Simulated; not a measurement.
# CsAs2: a trial structure relaxed, part 2 of 2

Where does CsAs2 go from the start given, MoSi2 (C11b) type (I4/mmm, No. 139)?

DFT PBE, scalar-relativistic, plane waves, PAW. Earlier steps stand in the parts before.

**4. Relaxing cell and atoms**

File input.yaml:

```yaml
crystal:
  lattice:
    - [-1.8356547837, 1.8356547837, 6.4615034491]
    - [1.8356547837, -1.8356547837, 6.4615034491]
    - [1.8356547837, 1.8356547837, -6.4615034491]
  atoms:
    - { symbol: Cs, position: [0.0, 0.0, 0.0] }
    - { symbol: As, position: [0.7157343483, 0.7157343483, 0.0] }
    - { symbol: As, position: [0.2842656517, 0.2842656517, 0.0] }
basis:
  ecutwfc: 420
kpoints:
  mp_grid: { grid: [18, 18, 18] }
hamiltonian:
  xc: pbe
scf:
  occupations: { method: gaussian, width: 0.1 }
output:
  forces: true
  stress: true
  eigenvalues: true
  write_density: true
  write_potential: true
  elf: true
  volumetric_format: npy
relax:
  adjacent_minimum: "off"
  f_tol: 0.01
  max_steps: 80
  cell: { stress_tol: 0.05 }
```

Run with:

```bash
$ dft run input.yaml --threads 1 --pin off --max-ram 2560MiB --backend cpu --events-out ev --progress --plain --runs-dir out
```

What it wrote:

```text
Warning: RAYON_NUM_THREADS=1 ignored (pool sized by the plan → 1); use --threads N
basis.fft_grid_basis auto: the FFT boxes are laid along the combinations [[1, -1, 0], [0, 1, 0], [1, 0, 1]] of the cell's own vectors, 5.192, 6.963 and 3.671 Å long. The dense box has 36×48×25 points. Along the cell's own vectors, as sized, it would have 48×48×48, 2.56 times as many. Of the 16 symmetry operations that the crystal satisfies within crystal.symmetry.tolerance (time reversal apart; of a slab, those that keep its plane) the dense box along the cell's own vectors carries 16, and the one as laid loses 14 of those. basis.fft_grid_basis: typed keeps the cell's own vectors: state it where this run's energies or levels are differenced outside the engine with another run's, or held beside a run that keeps those vectors. Those combinations have planes normal to reciprocal vector 3, as the cell's own vectors have. Each planar average written beside output.write_density, output.write_potential has a row for each plane of the box: 25. The volumetric files lie along those combinations, not along the cell's own vectors: a cube or XSF file states them, and fields.json those of NumPy files.
Engine: dft, aarch64-unknown-linux-gnu
Pseudopotentials: kind: paw
Pseudopotential: Cs, paw, valence charge 9, recommended cutoff 420 eV (normal), Cs.paw
Pseudopotential: As, paw, valence charge 15, recommended cutoff 420 eV (normal), As.paw
Functional definition: PBE
  parameter kappa = 0.804
  parameter beta = 0.06672455060314922
  exchange = pbe_x(kappa = kappa, mu = beta*pi^2/3)
  correlation = pbe_c(beta = beta)
Crystal: 3 atoms, lattice volume = 87.091 Å³
Basis set: ecut = 420 eV, 1713 PW (Γ), FFT grids on a1−a2, a2, a1+a3, exchange–correlation on 72×96×50 points (8 copies of the dense FFT grid, shifted against one another)
Bands: 24, of which v1, the nominal top of the filled ones, is band 20 counted from 1 (19 counted from 0)
Symmetry: 16 space group operations
Space group: I4/mmm (ITA 139), of the structure as read, at distance tolerance 4.4e-5 Å
k-points: 480 of 5832
Non-local potential: Cs, projectors of the file, l = 0: 3, l = 1: 2, l = 2: 2, l = 3: 2
Non-local potential: As, projectors of the file, l = 0: 2, l = 1: 2, l = 2: 3, l = 3: 1
PAW form: soft (Blöchl's): semilocal exchange-correlation on the pseudo side does not see the compensation charge
PAW one-centre angular grid: Cs, 194 points (default); XC on 64 Gauss nodes
PAW one-centre angular grid: As, 590 points (default); XC on 64 Gauss nodes
Initial density: superposition of atomic densities (neutral atoms: chi_scale 0, normalization atom), corrected by the library's trained network
Initial wavefunctions: pseudopotential atomic-orbital guess
Functional: x = pbe(κ = 0.804, μ = 0.2195149727645171), c = pbe(β = 0.06672455060314922)
SCF iter   1: F=—  HF=-15383.653261 eV  |F-HF|=—  |Δ(HF+E_count)|=         —  Δρ=2.23e-3  dr2=1.76e-2  ethr=1.77e-3  ⟨swp⟩=6.1  Hψ=50982  notcnv=0
preconditioner: auto → Kerker (q_TF=auto, 2.386 Å⁻¹)  [metal: Δε(μ)=0.004 eV  Ē_g=9.580 eV  σ=0.100 eV  W_gap=0.02  n_scr=20 (ndim 8)  ℏωp=16.4 eV  f_vac=0.005  D(μ)=1.21/eV (n_scr^D=2)]
SCF iter   2: F=—  HF=-15383.651160 eV  |F-HF|=—  |Δ(HF+E_count)|=   2.10e-3  Δρ=1.54e-3  dr2=1.23e-2  ethr=4.50e-5  ⟨swp⟩=1.0  Hψ=15378  notcnv=0
SCF iter   3: F=—  HF=-15383.648324 eV  |F-HF|=—  |Δ(HF+E_count)|=   2.84e-3  Δρ=5.17e-4  dr2=1.20e-3  ethr=3.15e-5  ⟨swp⟩=2.0  Hψ=13284  notcnv=0
SCF iter   4: F=—  HF=-15383.648005 eV  |F-HF|=—  |Δ(HF+E_count)|=   3.19e-4  Δρ=3.35e-4  dr2=4.07e-4  ethr=3.07e-6  ⟨swp⟩=2.0  Hψ=20331  notcnv=0
SCF iter   5: F=—  HF=-15383.647853 eV  |F-HF|=—  |Δ(HF+E_count)|=   1.52e-4  Δρ=1.97e-4  dr2=1.25e-4  ethr=1.04e-6  ⟨swp⟩=2.0  Hψ=20595  notcnv=0
SCF iter   6: F=—  HF=-15383.647827 eV  |F-HF|=—  |Δ(HF+E_count)|=   2.63e-5  Δρ=6.30e-5  dr2=4.33e-6  ethr=3.21e-7  ⟨swp⟩=2.9  Hψ=20132  notcnv=0
SCF iter   7: F=—  HF=-15383.647827 eV  |F-HF|=—  |Δ(HF+E_count)|=   5.25e-7  Δρ=1.24e-5  dr2=2.26e-7  ethr=1.11e-8  ⟨swp⟩=2.0  Hψ=20817  notcnv=0  defer=26
SCF iter   8: F=-15383.647828 eV  HF=-15383.647828 eV  |F-HF|=9.19e-9  |Δ(HF+E_count)|=   1.11e-7  Δρ=3.07e-6  dr2=9.41e-9  ethr=2.56e-10  ⟨swp⟩=9.6  Hψ=75881  notcnv=0
SCF 1 converged in 8 iterations: F = -15383.647828 eV  dr2 = 9.41e-9
relax step   1: F+E_penalty+E_count = -15383.64782758 eV  Δ(F+E_penalty+E_count) = +0.000e0 eV  max|allowed force component| = 1.763e-2 eV/Å  Δτ_max = 0.0000 Å  P = +0.074 GPa  Ω = 87.091 Å³  (8 SCF iters, dr2 threshold 1.00e-7 eV, accepted)
Crystal: 3 atoms, lattice volume = 87.267 Å³
Initial density: handed on by an earlier stage of this run
Initial wavefunctions: those handed on with the density
iter 1 solved again at ethr=1.92e-7 eV; its pass at ethr=3.10e-3 eV (dr2=7.49e-5 eV) is discarded
SCF iter   1: F=—  HF=-15383.648002 eV  |F-HF|=—  |Δ(HF+E_count)|=         —  Δρ=2.93e-4  dr2=7.03e-5  ethr=1.92e-7  ⟨swp⟩=2.5  Hψ=58696  notcnv=0
preconditioner: auto → Kerker (q_TF=auto, 2.386 Å⁻¹)  [metal: Δε(μ)=0.005 eV  Ē_g=9.591 eV  σ=0.100 eV  W_gap=0.03  n_scr=20 (ndim 8)  ℏωp=16.4 eV  f_vac=0.002  D(μ)=1.20/eV (n_scr^D=2)]
SCF iter   2: F=—  HF=-15383.647987 eV  |F-HF|=—  |Δ(HF+E_count)|=   1.55e-5  Δρ=1.62e-4  dr2=2.65e-5  ethr=1.80e-7  ⟨swp⟩=1.1  Hψ=11592  notcnv=0
SCF iter   3: F=—  HF=-15383.647979 eV  |F-HF|=—  |Δ(HF+E_count)|=   7.59e-6  Δρ=2.87e-5  dr2=3.05e-6  ethr=6.79e-8  ⟨swp⟩=3.0  Hψ=20341  notcnv=0
SCF iter   4: F=—  HF=-15383.647979 eV  |F-HF|=—  |Δ(HF+E_count)|=   5.82e-7  Δρ=1.70e-5  dr2=1.25e-6  ethr=7.83e-9  ⟨swp⟩=2.0  Hψ=19899  notcnv=0
SCF iter   5: F=—  HF=-15383.647978 eV  |F-HF|=—  |Δ(HF+E_count)|=   3.34e-7  Δρ=6.68e-6  dr2=1.90e-7  ethr=3.20e-9  ⟨swp⟩=2.3  Hψ=14804  notcnv=0
SCF iter   6: F=-15383.647978 eV  HF=-15383.647978 eV  |F-HF|=3.82e-11  |Δ(HF+E_count)|=   3.77e-8  Δρ=2.03e-6  dr2=6.60e-9  ethr=2.28e-10  ⟨swp⟩=8.0  Hψ=65758  notcnv=0
SCF 2 converged in 6 iterations: F = -15383.647978 eV  dr2 = 6.60e-9
relax step   2: F+E_penalty+E_count = -15383.64797825 eV  Δ(F+E_penalty+E_count) = -1.507e-4 eV  max|allowed force component| = 1.022e-2 eV/Å  Δτ_max = 0.0039 Å  P = +0.051 GPa  Ω = 87.267 Å³  energy of the carried Pulay correction = -1.212e-5 eV  (6 SCF iters, dr2 threshold 8.87e-8 eV, accepted)
Crystal: 3 atoms, lattice volume = 87.351 Å³
iter 1 solved again at ethr=3.14e-8 eV; its pass at ethr=3.10e-3 eV (dr2=1.23e-5 eV) is discarded
SCF iter   1: F=—  HF=-15383.648003 eV  |F-HF|=—  |Δ(HF+E_count)|=         —  Δρ=7.24e-5  dr2=1.19e-5  ethr=3.14e-8  ⟨swp⟩=2.0  Hψ=58738  notcnv=0
preconditioner: auto → Kerker (q_TF=auto, 2.385 Å⁻¹)  [metal: Δε(μ)=0.005 eV  Ē_g=9.587 eV  σ=0.100 eV  W_gap=0.03  n_scr=20 (ndim 8)  ℏωp=16.4 eV  f_vac=0.002  D(μ)=1.20/eV (n_scr^D=2)]
SCF iter   2: F=—  HF=-15383.648001 eV  |F-HF|=—  |Δ(HF+E_count)|=   2.44e-6  Δρ=4.50e-5  dr2=6.21e-6  ethr=3.04e-8  ⟨swp⟩=1.0  Hψ=11520  notcnv=0
SCF iter   3: F=—  HF=-15383.647999 eV  |F-HF|=—  |Δ(HF+E_count)|=   1.67e-6  Δρ=1.22e-5  dr2=5.30e-7  ethr=1.59e-8  ⟨swp⟩=2.0  Hψ=13738  notcnv=0
SCF iter   4: F=—  HF=-15383.647999 eV  |F-HF|=—  |Δ(HF+E_count)|=   9.60e-8  Δρ=5.48e-6  dr2=8.85e-8  ethr=1.36e-9  ⟨swp⟩=2.0  Hψ=20873  notcnv=0
SCF iter   5: F=—  HF=-15383.647999 eV  |F-HF|=—  |Δ(HF+E_count)|=   5.66e-8  Δρ=2.93e-6  dr2=1.96e-8  ethr=2.27e-10  ⟨swp⟩=2.0  Hψ=20857  notcnv=0
SCF iter   6: F=-15383.647999 eV  HF=-15383.647999 eV  |F-HF|=6.73e-11  |Δ(HF+E_count)|=   1.92e-9  Δρ=9.23e-7  dr2=1.28e-9  ethr=3.26e-11  ⟨swp⟩=7.0  Hψ=57571  notcnv=0
SCF 3 converged in 6 iterations: F = -15383.647999 eV  dr2 = 1.28e-9
relax step   3: F+E_penalty+E_count = -15383.64799904 eV  Δ(F+E_penalty+E_count) = -2.078e-5 eV  max|allowed force component| = 3.852e-4 eV/Å  Δτ_max = 0.0010 Å  P = +0.007 GPa  Ω = 87.351 Å³  energy of the carried Pulay correction = -1.795e-5 eV  (6 SCF iters, dr2 threshold 1.27e-8 eV, accepted)
Initial wavefunctions: pseudopotential atomic-orbital guess (no wavefunctions were taken with the density)
iter 1 solved again at ethr=4.49e-7 eV; its pass at ethr=3.10e-3 eV (dr2=1.75e-4 eV) is discarded
SCF iter   1: F=—  HF=-15383.648017 eV  |F-HF|=—  |Δ(HF+E_count)|=         —  Δρ=6.25e-6  dr2=4.00e-9  ethr=4.49e-7  ⟨swp⟩=2.7  Hψ=78087  notcnv=0
eigensolver tolerance schedule: the retry pair's looser diagonalisation over-reported the residual by 43847.27 of it (diagonalisation noise at an unbounded share of the residual, at the tolerance the schedule requests for it); recorded, not acted on — ethr = c·dr2/N_el stays at c = 1.0e-1
SCF iter   2: F=—  HF=-15383.648017 eV  |F-HF|=—  |Δ(HF+E_count)|=   7.16e-8  Δρ=3.30e-6  dr2=1.19e-9  ethr=1.03e-11  ⟨swp⟩=3.7  Hψ=30370  notcnv=0
SCF iter   3: F=—  HF=-15383.648017 eV  |F-HF|=—  |Δ(HF+E_count)|=   1.07e-7  Δρ=1.33e-6  dr2=4.07e-10  ethr=3.05e-12  ⟨swp⟩=1.8  Hψ=12882  notcnv=0
SCF iter   4: F=—  HF=-15383.648017 eV  |F-HF|=—  |Δ(HF+E_count)|=   1.72e-8  Δρ=2.52e-7  dr2=3.61e-11  ethr=1.04e-12  ⟨swp⟩=2.0  Hψ=15640  notcnv=0
SCF iter   5: F=-15383.648017 eV  HF=-15383.648017 eV  |F-HF|=1.82e-12  |Δ(HF+E_count)|=  5.82e-10  Δρ=7.91e-8  dr2=9.92e-12  ethr=1.00e-12  ⟨swp⟩=5.4  Hψ=53018  notcnv=0
SCF 4 converged in 5 iterations: F = -15383.648017 eV  dr2 = 9.92e-12
relax step   4: F+E_penalty+E_count = -15383.64801672 eV  Δ(F+E_penalty+E_count) = -1.768e-5 eV  max|allowed force component| = 3.814e-4 eV/Å  Δτ_max = 0.0000 Å  P = +0.007 GPa  Ω = 87.351 Å³  stress off target by 1.23e-2 GPa  SCF on the basis re-selected at this cell (its energy is not comparable with the rows above)  (5 SCF iters)
basis re-selected at this cell: Δ(F+E_penalty+E_count) = -1.768e-5 eV, ΔP = +0.000 GPa vs the last step (what re-selecting the basis moved, of the pressure what is left beyond the Pulay correction that the steps carried, after the strain that the cell walked since its last selection, with what the two solves' SCF thresholds leave and, on support functions, any second-order correction that the steps lacked; it is no measure of the basis error at this ecutwfc). This SCF's stress stands 1.23e-2 GPa from its target on what of the cell is left free (relax.cell.stress_tol is 5.00e-2 GPa) and its largest allowed force component is 3.81e-4 eV/Å (relax.f_tol is 1.00e-2 eV/Å): within both
SCF converged after 5 iterations
Free energy (F): -15383.648017 eV
Harris-Foulkes:  -15383.648017 eV  (|F-HF|=1.82e-12)
Internal energy: -15383.642002 eV  (E = F + TS)
E sigma→0 (E₀):  -15383.645010 eV
Entropy (-TS):   -0.006014 eV (-2.005 meV/atom)
Fermi energy:    8.803686 eV
--- Per-component energies (eV) ---
  E_band       = -525.294000
  E_kinetic    = 347.840325
  E_local      = -4791.201736  (includes V_loc(G=0)·N_el)
  E_nonlocal   = -1311.225923
  E_hartree    = 2535.164360
  E_xc         = -333.127425
  E_vxc        = -285.491125  (∫ρ·V_xc dr)
  E_paw        = -8736.341309  (= ΣΔE_a)
  E_vpaw       = 444.455659  (= ΣTr[D̂ρ^β])
  E_aug_tail   = 0.000012  (compensation charges beyond the density's cutoff)
  E_ewald      = -3094.750306
  E_smearing   = -0.006014  (= −TS)
  E_closure    = 0.000000  (closes the sum)
  Σ components = -15383.648017   (vs F -15383.648017, Δ=0.00e0)
--- Forces (eV/Å), atoms counted from 1 ---
  atom   1  Cs     0.00000000    -0.00000000     0.00000000
  atom   2  As    -0.00000000    -0.00000000     0.00038144
  atom   3  As     0.00000000    -0.00000000    -0.00038144
  max |Σ_I F_I| component: 2.17e-19 eV/Å
--- Stress (GPa, compression-positive) ---
        0.012256      -0.000000      -0.000000
       -0.000000       0.012256       0.000000
       -0.000000       0.000000      -0.003501
  P = ⅓ Tr σ = 0.0070 GPa (0.070 kbar)
--- Band table (eV; the first three rows and the last of 480) ---
  k-point 0: bands = ["-26.8155", "-26.7928", "-26.7472", "-26.7191", "-26.6690", "-26.6690", "-26.6622", "-26.6622", "-26.6367", "-26.6276", "-13.9497", "-4.3157", "-1.0562", "0.1221", "0.1221", "1.8357", "6.6683", "6.6683", "7.4512", "7.8613", "11.1652", "12.2051", "13.1005", "13.2607"]
  k-point 1: bands = ["-26.8144", "-26.7919", "-26.7478", "-26.7216", "-26.6691", "-26.6684", "-26.6629", "-26.6622", "-26.6357", "-26.6272", "-13.9363", "-4.2557", "-1.0275", "0.0519", "0.0631", "1.6958", "6.4608", "6.5006", "7.9356", "7.9477", "11.2928", "12.0886", "12.7880", "13.2324"]
  k-point 2: bands = ["-26.8112", "-26.7896", "-26.7493", "-26.7280", "-26.6691", "-26.6671", "-26.6647", "-26.6622", "-26.6333", "-26.6262", "-13.8976", "-4.0768", "-0.9446", "-0.1358", "-0.1008", "1.3320", "6.0766", "6.2747", "8.1263", "8.8908", "11.4188", "11.6277", "12.7820", "13.1865"]
  k-point 479: bands = ["-26.8155", "-26.7928", "-26.7472", "-26.7191", "-26.6690", "-26.6690", "-26.6622", "-26.6622", "-26.6367", "-26.6276", "-13.9480", "-4.4664", "-0.4525", "0.1169", "0.1169", "1.4272", "6.4935", "6.7416", "6.7416", "9.1071", "10.3408", "10.9937", "12.8151", "12.8151"]
--- Relaxed structure (3 steps of the walk, 3 accepted, 1 SCFs on fresh bases) ---
  F+E_penalty+E_count = -15383.64801672 eV   max|allowed force component| = 3.814e-4 eV/Å   (the final SCF, on the basis selected at the relaxed cell)
  cell:  # Å, volume = 87.3515 Å³
    - [-1.8359268584613824, 1.8359268584613824, 6.478872935094263]
    - [1.8359268584613824, -1.8359268584613824, 6.478872935094263]
    - [1.8359268584613824, 1.8359268584613824, -6.478872935094263]
  atoms:
    - { symbol: Cs, position: [1.6779410256857774e-20, 1.6779410256857777e-20, 4.952178223857518e-36] }
    - { symbol: As, position: [0.7159596879636007, 0.7159596879636007, -2.852529660413146e-36] }
    - { symbol: As, position: [0.28404031203639946, 0.28404031203639946, -2.6969866336963164e-36] }
```

Wall time 4 min (1 thread of Arm Neoverse V2, shared host); peak memory 0.99 GiB.

The steps of the relaxation:

```csv
step,E - E(step 1) (eV/cell),largest force component (eV/Å),pressure (GPa),volume (Å³)
1,0.0000,0.0176,0.07,87.09
2,-0.0002,0.0102,0.05,87.27
3,-0.0002,0.0004,0.01,87.35
4,-0.0002,0.0004,0.01,87.35
```

Step 1 is the start. Step 4 repeats the geometry before it on a plane-wave basis chosen anew for that cell, so its energy need not be comparable with the rows above.

Lengths and angles in the start's conventional setting:

|  | before | after | change |
| --- | --- | --- | --- |
| a (Å) | 3.671 | 3.672 | 0.0 % |
| b (Å) | 3.671 | 3.672 | 0.0 % |
| c (Å) | 12.923 | 12.958 | +0.3 % |
| volume (Å³/atom) | 29.03 | 29.12 | +0.3 % |
| shortest distance (Å) | 2.743 | 2.742 | 0.0 % |
| space group (0.01 Å) | I4/mmm | I4/mmm | same |

Forces and stress were held to the start's 16 operations: a distortion of lower symmetry was not tested.

Axes a, b and c in the maps are those of this run's conventional cell (a, b, c = 3.672, 3.672, 12.958 Å).

Density in a lattice plane of the grid's cell (edges 3.67 and 12.96 Å, at 0.000 of the third edge), which holds Cs and As.

Values in e/Å³, 12 rows by 6 columns:
```
 0.59  0.34  0.08  0.03  0.08  0.34
 0.12  0.09  0.06  0.06  0.06  0.09
 9.69  1.23  0.21  0.10  0.21  1.23
 2.48  0.67  0.14  0.06  0.14  0.67
 0.09  0.07  0.04  0.03  0.04  0.07
 0.02  0.02  0.04  0.06  0.04  0.02
 0.09  0.07  0.04  0.03  0.04  0.07
 2.48  0.67  0.14  0.06  0.14  0.67
 9.69  1.23  0.21  0.10  0.21  1.23
 0.12  0.09  0.06  0.06  0.06  0.09
 0.59  0.34  0.08  0.03  0.08  0.34
-0.06  1.11  0.36  0.06  0.36  1.11
```
Columns run along the first of these edges and rows up along the second, over one cell in 6 and 12 even steps from the bottom left corner. Atoms in the plane (fractional): Cs at (0.00, 0.00), As at (0.00, 0.72), As at (0.00, 0.28).

ELF in the same plane.

Ten even steps from '0' (0.02) to '9' (0.88):
```
896069
640004
100000
762026
364046
264046
984048
971017
200000
000000
200000
971017
984048
264046
364046
762026
100000
640004
896069
089098
```
Columns run along the first of these edges and rows up along the second, over one cell in 6 and 20 even steps from the bottom left corner. Atoms in the plane (fractional): Cs at (0.00, 0.00), As at (0.00, 0.72), As at (0.00, 0.28).

Both are smooth fields of the valence electrons: close to the nuclei they are not physical.

The highest ELF values outside the cores: 0.89 beside As, off the lines to its neighbours, 1.4 Å from As.

**5. Results**

This closing draws on all 2 parts. Changes of volume or cell count from the first structure of part 1.

Formation energies count from the elements, computed with the same settings in runs not shown here.

```
                          quantity                                                                       value
               cell (conventional)  a = 3.672 Å, b = 3.672 Å, c = 12.958 Å, α = 90.00°, β = 90.00°, γ = 90.00°
                       space group                                                            I4/mmm (No. 139)
                            volume                                                               29.12 Å³/atom
                   gap on the mesh                                                                none (metal)
formation energy from the elements                                                              -0.203 eV/atom
```

In words: The space group stayed I4/mmm, and from the first guess the volume went from 27.99 to 29.12 Å³/atom. With -0.20 eV/atom it lies under the elements, which doesn't yet make it stable against other compounds of them.
